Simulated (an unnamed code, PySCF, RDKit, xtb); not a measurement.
# Which structure has the formula C2H9AlN+?

Only the formula C2H9AlN+ is given (charge +1). Aim: find the structure of lowest free energy at 298.15 K, then its properties.

Plan: many cheap relaxations first (GFN2-xTB), then density-functional screening, relaxation at PBE0-D3(BJ)/def2-SVP, vibrations and a final energy. The numbers are computed, not measured.

4 further runs of the same task are left out: 4 set aside as unsound or not needed.

### Step 1. Possible bonding patterns

A program enumerates the bonding patterns with one Lewis structure each (two rings at most, one unusual centre or charged pair), with their diastereomers. O–O, O–halogen and N–halogen bonds and N–N–N chains are not drawn. That gives 9 candidates.

| label | SMILES | spin |
| --- | --- | --- |
| c086 | [CH3][AlH][CH2][NH3+] | singlet |
| c110 | C[NH2+][AlH][CH3] | singlet |
| c687 | [CH3][Al]([CH3])[NH3+] | singlet |
| c697 | C[C@H]([NH3+])[AlH2] | singlet |
| c704 | C[CH2][AlH][NH3+] | singlet |
| c936 | C[NH+](C)[AlH2] | singlet |
| c946 | CC[NH2+][AlH2] | singlet |
| c956 | C[NH2+][CH2][AlH2] | singlet |
| c996 | [NH3+]C[CH2][AlH2] | singlet |

Candidates are built by distance geometry, with a force field where one applies, in up to four conformers (letters a to d).

### Step 2. Cheap relaxation of all starts

All 21 starts are relaxed the same way. One of them, c110b (enumerated, embedded by distance geometry and UFF), in full:

The input, start.xyz:

```xyz
13
c110b
C     -1.058908     0.800543    -1.528521
C      1.449898     2.249019     2.078663
Al     0.927230     1.659280     0.261712
N     -0.882092     1.215398    -0.121721
H     -0.469743    -0.152388    -1.703675
H     -2.147427     0.550773    -1.716676
H     -0.743246     1.588712    -2.216378
H     -1.510803     2.057506     0.058932
H     -1.204348     0.449045     0.527002
H      2.081840     1.480424    -0.854127
H      0.552337     2.275084     2.712994
H      2.205176     1.543987     2.510801
H      1.880414     3.263958     2.024985
```

The run is started by

```bash
$ xtb start.xyz --gfn 2 --opt --chrg 1
```

Log (excerpt; [...] marks lines left out):

```text
* xtb version 6.7.1
[...]
          :  # basis functions                  31          :
[...]
          :  # electrons                        24          :
[...]
          :  Hamiltonian                  GFN2-xTB          :
[...]
          :  net charge                          1          :
          :  unpaired electrons                  0          :
[...]
   *** convergence criteria satisfied after 14 iterations ***
[...]
   *** GEOMETRY OPTIMIZATION CONVERGED AFTER 9 ITERATIONS ***
[...]
   *** convergence criteria satisfied after 3 iterations ***
[...]
         ::                     SUMMARY                     ::
         :::::::::::::::::::::::::::::::::::::::::::::::::::::
         :: total energy             -12.442402374110 Eh    ::
         :: gradient norm              0.000748323872 Eh/a0 ::
         :: HOMO-LUMO gap              4.231591341249 eV    ::
         ::.................................................::
         :: SCC energy               -12.604945723847 Eh    ::
         :: -> isotropic ES            0.110970591549 Eh    ::
         :: -> anisotropic ES         -0.012089976756 Eh    ::
         :: -> anisotropic XC         -0.002765395305 Eh    ::
         :: -> dispersion             -0.004534198669 Eh    ::
         :: repulsion energy           0.162543349737 Eh    ::
         :: add. restraining           0.000000000000 Eh    ::
         :: total charge               1.000000000000 e     ::
         :::::::::::::::::::::::::::::::::::::::::::::::::::::
[...]
        12        2.0000           -0.5593431             -15.2205 (HOMO)
        13                         -0.4038349             -10.9889 (LUMO)
[...]
          | TOTAL ENERGY              -12.442402374110 Eh   |
          | GRADIENT NORM               0.000748323872 Eh/α |
          | HOMO-LUMO GAP               4.231591341249 eV   |
           -------------------------------------------------
[...]
```

### Step 3. Distinct minima at GFN2-xTB

21 of the 21 relaxations converged; 3 ended on a minimum already found. 18 distinct structures remain:

| label | start | SMILES after | spin | energy (kcal/mol) |
| --- | --- | --- | --- | --- |
| c946c | drawn | CC[NH2+][AlH2] | singlet | 0.0 |
| c936a | drawn | C[NH+](C)[AlH2] | singlet | 2.0 |
| c946a | drawn | CC[NH2+][AlH2] | singlet | 2.5 |
| c110b | drawn | C[NH2+][AlH][CH3] | singlet | 5.0 |
| c110a | drawn | C[NH2+][AlH][CH3] | singlet | 6.0 |
| c687a | drawn | [CH3][Al]([CH3])[NH3+] | singlet | 6.7 |
| c704b | drawn | C[CH2][AlH][NH3+] | singlet | 11.2 |
| c704c | drawn | C[CH2][AlH][NH3+] | singlet | 11.9 |
| c704a | drawn | C[CH2][AlH][NH3+] | singlet | 12.0 |
| c956c | drawn | C[NH2+][CH2][AlH2] | singlet | 27.6 |
| c956a | drawn | C[NH2+][CH2][AlH2] | singlet | 28.1 |
| c996b | drawn | [NH3+]C[CH2][AlH2] | singlet | 29.1 |
| c956b | drawn | C[NH2+][CH2][AlH2] | singlet | 30.2 |
| c697a | drawn | C[C@H]([NH3+])[AlH2] | singlet | 31.3 |
| c996a | drawn | [NH3+]C[CH2][AlH2] | singlet | 32.3 |
| c086d | drawn | [CH3][AlH][CH2][NH3+] | singlet | 33.9 |
| c086b | drawn | [CH3][AlH][CH2][NH3+] | singlet | 34.4 |
| c086a | drawn | [CH3][AlH][CH2][NH3+] | singlet | 38.7 |

### Step 4. Single points on the low minima

A choice of the minima (the low ones first, few conformers of a pattern, up to a cap) and the lowest that fell apart get a single point at r2SCAN-D4/def2-SVP on the tight-binding geometry, and one at HF/STO-3G for comparison. The lowest singlets are also tried as triplets at the same geometry (label ending in t). Within 40 kcal/mol but not screened, among others: c704a, c956b, c086a. The first, c946c:

The input, input.yaml:

```yaml
basis:
  gaussian:
    orbitals: def2-SVP
crystal:
  periodic: [false, false, false]
  atoms:
    - {symbol: C, position_ang: [-1.309881, -1.107213, -0.134221]}
    - {symbol: C, position_ang: [0.011296, -0.359182, -0.124339]}
    - {symbol: Al, position_ang: [-1.749827, 1.551820, -0.813193]}
    - {symbol: N, position_ang: [-0.027867, 0.656885, -1.216092]}
    - {symbol: H, position_ang: [-1.493364, -1.587950, -1.096775]}
    - {symbol: H, position_ang: [-1.332967, -1.870487, 0.640761]}
    - {symbol: H, position_ang: [-2.144617, -0.403830, 0.071954]}
    - {symbol: H, position_ang: [0.135779, 0.167214, 0.830878]}
    - {symbol: H, position_ang: [0.854765, -1.043696, -0.254021]}
    - {symbol: H, position_ang: [-0.001869, 0.172192, -2.123934]}
    - {symbol: H, position_ang: [0.831206, 1.219257, -1.187545]}
    - {symbol: H, position_ang: [-1.659120, 2.337755, 0.486620]}
    - {symbol: H, position_ang: [-2.753748, 1.611393, -1.952057]}
total_charge: 1
hamiltonian:
  xc: {name: r2SCAN}
  dispersion: d4
scf:
  lower_state_search: "off"
```

The run is started by

```bash
$ dft run input.yaml --threads 2 --pin off --max-ram 4350MiB --events-out events.jsonl --progress --plain --runs-dir runs
```

Log (excerpt; [...] marks lines left out):

```text
Warning: RAYON_NUM_THREADS=2 ignored (pool sized by the plan → 2); use --threads N
Functional definition: r2SCAN
  name "r2SCAN"
[...]
1203 factors; their error is unknown
[...]
mean field -10293.63698567 eV, -378.2841819458 hartree, gradient 4.1e-6 eV, S^2 0.000000; 0 other end points of the search recorded, 0 dependent functions left out
reference -10293.63699779 eV, -378.2841823909 hartree; 20, 20 occupied and 85, 85 virtual orbitals, 1203 factors
Total energy: -10293.68767724 eV, -378.2860448265 hartree
Checks for a lower state left out: stability, starts, cluster_reference, orbital_swaps, neighbouring_geometries, increment
```

Wall time 1.8 s (2 threads of Intel Xeon at 2.70GHz, shared host).

Relative energies in kcal/mol, each column from its lowest structure that stays in one piece:

| label | SMILES | spin | GFN2-xTB | HF/STO-3G | r2SCAN-D4/def2-SVP |
| --- | --- | --- | --- | --- | --- |
| c687a | [CH3][Al]([CH3])[NH3+] | singlet | 6.7 | 0.0 | 0.0 |
| c704c | C[CH2][AlH][NH3+] | singlet | 11.9 | 15.9 | 18.5 |
| c110b | C[NH2+][AlH][CH3] | singlet | 5.0 | 13.1 | 19.2 |
| c110a | C[NH2+][AlH][CH3] | singlet | 6.0 | 12.9 | 19.3 |
| c704b | C[CH2][AlH][NH3+] | singlet | 11.2 | 18.6 | 19.6 |
| c946c | CC[NH2+][AlH2] | singlet | 0.0 | 25.9 | 28.9 |
| c946a | CC[NH2+][AlH2] | singlet | 2.5 | 26.5 | 33.1 |
| c936a | C[NH+](C)[AlH2] | singlet | 2.0 | 31.6 | 40.0 |
| c086b | [CH3][AlH][CH2][NH3+] | singlet | 34.4 | 54.2 | 40.5 |
| c086d | [CH3][AlH][CH2][NH3+] | singlet | 33.9 | 56.6 | 41.1 |
| c996b | [NH3+]C[CH2][AlH2] | singlet | 29.1 | 69.0 | 48.5 |
| c996a | [NH3+]C[CH2][AlH2] | singlet | 32.3 | 65.5 | 49.0 |
| c697a | C[C@H]([NH3+])[AlH2] | singlet | 31.3 | 64.3 | 52.8 |
| c956a | C[NH2+][CH2][AlH2] | singlet | 28.1 | 63.2 | 54.3 |
| c956c | C[NH2+][CH2][AlH2] | singlet | 27.6 | 66.0 | 55.2 |
| c687at | [CH3][Al]([CH3])[NH3+] | triplet | – | – | 118.1 |
| c704ct | C[CH2][AlH][NH3+] | triplet | – | – | 120.5 |
| c110bt | C[NH2+][AlH][CH3] | triplet | – | – | 134.3 |

Measured from c687a, GFN2-xTB misplaces c936a by 45 kcal/mol against r2SCAN-D4/def2-SVP, so minima dropped on its energies alone could hide the lowest isomer.

### Step 5. Relaxing the best candidates

5 candidates are relaxed at PBE0-D3(BJ)/def2-SVP (chosen among the lowest in one piece). The first, c687a:

The input, input.yaml:

```yaml
crystal:
  periodic: [false, false, false]
  atoms:
    - {symbol: C, position_ang: [-0.514086, 2.502979, -1.534460]}
    - {symbol: C, position_ang: [0.154120, -0.615549, 0.605991]}
    - {symbol: Al, position_ang: [-0.052768, 1.185559, -0.150513]}
    - {symbol: N, position_ang: [0.567116, 2.482326, 1.350534]}
    - {symbol: H, position_ang: [-0.897956, 2.029749, -2.444778]}
    - {symbol: H, position_ang: [-1.286534, 3.205794, -1.194728]}
    - {symbol: H, position_ang: [0.352973, 3.106052, -1.835613]}
    - {symbol: H, position_ang: [-0.799286, -1.157762, 0.619332]}
    - {symbol: H, position_ang: [0.537599, -0.609711, 1.635053]}
    - {symbol: H, position_ang: [0.841008, -1.226506, 0.007761]}
    - {symbol: H, position_ang: [-0.176683, 3.133001, 1.614653]}
    - {symbol: H, position_ang: [0.869728, 2.023485, 2.212533]}
    - {symbol: H, position_ang: [1.348676, 3.065162, 1.041134]}
basis:
  gaussian: {orbitals: def2-SVP}
total_charge: 1
hamiltonian: {xc: {name: PBE0}, dispersion: d3bj}
scf: {lower_state_search: off}
relax: {f_tol: 0.003}
```

The run is started by

```bash
$ dft run input.yaml --threads 2 --pin off --max-ram 4350MiB --events-out events.jsonl --progress --plain --runs-dir runs
```

Log:

```text
Warning: RAYON_NUM_THREADS=2 ignored (pool sized by the plan → 2); use --threads N
The last accepted step is kept in runs//last_step.txt (removed where the run ends without a failure and the disk answers)
Functional definition: PBE0
  name "PBE0"
  parameter a = 0.25
  parameter kappa = 0.804
  parameter beta = 0.06672455060314922
  exchange = (1 - a)*pbe_x(kappa = kappa, mu = beta*pi^2/3) + a*exact_x
  correlation = pbe_c(beta = beta)
these checks for a lower state are left out or cut short: stability, starts, cluster_reference, orbital_swaps, neighbouring_geometries, increment
1145 factors; integrals over basis functions are off by at most 3.0e-4 eV
mean field evaluation 1: about -10271.3888 eV, gradient 9.2e1 eV
mean field evaluation 2: about -10265.8266 eV, gradient 9.8e1 eV
mean field evaluation 4: about -10290.3435 eV, gradient 3.7e0 eV
mean field evaluation 8: about -10290.3892 eV, gradient 5.2e-2 eV
mean field evaluation 16: about -10290.3892 eV, gradient 3.1e-6 eV
mean field -10290.38922875 eV, -378.1648290804 hartree, gradient 3.1e-6 eV, S^2 0.000000; 0 other end points of the search recorded, 0 dependent functions left out
the calculation of the forces begins
reference -10290.38925897 eV, -378.1648301909 hartree; 20, 20 occupied and 85, 85 virtual orbitals, 1145 factors
relax step   1: F+E_penalty+E_count = -10290.57924324 eV  Δ(F+E_penalty+E_count) = +0.000e0 eV  max|allowed force component| = 7.140e-1 eV/Å  Δτ_max = 0.0000 Å  (14 SCF iters, accepted)
these checks for a lower state are left out or cut short: stability, starts, cluster_reference, orbital_swaps, neighbouring_geometries, increment
1145 factors; integrals over basis functions are off by at most 3.1e-4 eV
mean field -10290.47141334 eV, -378.1678493082 hartree, gradient 8.7e-7 eV, S^2 0.000000; 0 other end points of the search recorded, 0 dependent functions left out
the calculation of the forces begins
reference -10290.47144376 eV, -378.1678504260 hartree; 20, 20 occupied and 85, 85 virtual orbitals, 1145 factors
relax step   2: F+E_penalty+E_count = -10290.66089342 eV  Δ(F+E_penalty+E_count) = -8.165e-2 eV  max|allowed force component| = 3.043e-1 eV/Å  Δτ_max = 0.1124 Å  (18 SCF iters, accepted)
these checks for a lower state are left out or cut short: stability, starts, cluster_reference, orbital_swaps, neighbouring_geometries, increment
1145 factors; integrals over basis functions are off by at most 3.2e-4 eV
mean field -10290.49399685 eV, -378.1686792369 hartree, gradient 2.6e-6 eV, S^2 0.000000; 0 other end points of the search recorded, 0 dependent functions left out
the calculation of the forces begins
reference -10290.49402736 eV, -378.1686803579 hartree; 20, 20 occupied and 85, 85 virtual orbitals, 1145 factors
relax step   3: F+E_penalty+E_count = -10290.68415236 eV  Δ(F+E_penalty+E_count) = -2.326e-2 eV  max|allowed force component| = 8.823e-2 eV/Å  Δτ_max = 0.1080 Å  (17 SCF iters, accepted)
[... 6 lines left out ...]
relax step   4: F+E_penalty+E_count = -10290.68905775 eV  Δ(F+E_penalty+E_count) = -4.905e-3 eV  max|allowed force component| = 8.157e-2 eV/Å  Δτ_max = 0.0500 Å  (17 SCF iters, accepted)
[... 5 lines left out ...]
relax step   5: F+E_penalty+E_count = -10290.68989805 eV  Δ(F+E_penalty+E_count) = -8.403e-4 eV  max|allowed force component| = 3.285e-2 eV/Å  Δτ_max = 0.0263 Å  (17 SCF iters, accepted)
[... 5 lines left out ...]
relax step   6: F+E_penalty+E_count = -10290.68995555 eV  Δ(F+E_penalty+E_count) = -5.750e-5 eV  max|allowed force component| = 3.410e-3 eV/Å  Δτ_max = 0.0030 Å  (12 SCF iters, accepted)
these checks for a lower state are left out or cut short: stability, starts, cluster_reference, orbital_swaps, neighbouring_geometries, increment
1145 factors; integrals over basis functions are off by at most 3.3e-4 eV
mean field -10290.50039698 eV, -378.1689144372 hartree, gradient 8.2e-7 eV, S^2 0.000000; 0 other end points of the search recorded, 0 dependent functions left out
the calculation of the forces begins
reference -10290.50042763 eV, -378.1689155638 hartree; 20, 20 occupied and 85, 85 virtual orbitals, 1145 factors
relax step   7: F+E_penalty+E_count = -10290.68995747 eV  Δ(F+E_penalty+E_count) = -1.921e-6 eV  max|allowed force component| = 2.990e-4 eV/Å  Δτ_max = 0.0015 Å  (11 SCF iters, accepted)
Total energy: -10290.68998812 eV, -378.1758817833 hartree
Atom 0 at    -0.518199     2.383434    -1.530924 Å, force    -0.000112     0.000037    -0.000230 eV/Å
Atom 1 at     0.124890    -0.531985     0.525080 Å, force    -0.000241    -0.000107    -0.000182 eV/Å
Atom 2 at    -0.001608     1.303885    -0.027697 Å, force     0.000156     0.000278     0.000299 eV/Å
Atom 3 at     0.611519     2.541925     1.455036 Å, force     0.000179    -0.000182     0.000030 eV/Å
Atom 4 at    -0.868901     1.753982    -2.364055 Å, force     0.000139    -0.000126     0.000013 eV/Å
Atom 5 at    -1.335498     3.081493    -1.281129 Å, force    -0.000020    -0.000125    -0.000020 eV/Å
Atom 6 at     0.319206     2.993106    -1.911527 Å, force    -0.000104     0.000041     0.000019 eV/Å
Atom 7 at    -0.863604    -1.018049     0.453676 Å, force     0.000005    -0.000028    -0.000039 eV/Å
Atom 8 at     0.498781    -0.685048     1.548966 Å, force    -0.000072     0.000155     0.000001 eV/Å
Atom 9 at     0.787772    -1.088813    -0.159811 Å, force     0.000060     0.000002     0.000032 eV/Å
Atom 10 at    -0.122861     3.198907     1.745364 Å, force    -0.000101     0.000093     0.000050 eV/Å
Atom 11 at     0.914197     2.054745     2.305621 Å, force     0.000157    -0.000086     0.000035 eV/Å
Atom 12 at     1.398213     3.136995     1.168299 Å, force    -0.000047     0.000047    -0.000009 eV/Å
Dipole moment:     0.289452     0.586572     0.700074 e Å
Checks for a lower state left out: stability, starts, cluster_reference, orbital_swaps, neighbouring_geometries, increment
```

It took 17 s on 2 threads of Intel Xeon at 2.70GHz, shared host.

Energy change by step (eV): 0.0000, -0.0817, -0.1049, -0.1098, -0.1107, -0.1107, -0.1107.

After the run. Bond lengths: C1–Al3 1.921 Å, C2–Al3 1.921 Å, Al3–N4 2.027 Å, C1–H5 1.102 Å, C1–H6 1.103 Å, C1–H7 1.104 Å, C2–H8 1.104 Å, C2–H9 1.101 Å, C2–H10 1.104 Å, N4–H11 1.027 Å, N4–H12 1.026 Å, N4–H13 1.027 Å. Some angles: C1–Al3–C2 141.2°, C1–Al3–N4 108.1°, C2–Al3–N4 110.7°, Al3–C1–H5 110.9°, Al3–C1–H6 112.2°, Al3–C1–H7 112.1°, Al3–C2–H8 110.1°, Al3–C2–H9 115.0°, Al3–C2–H10 110.1°, Al3–N4–H11 112.4°.

(Continued in part 2 of 3.)
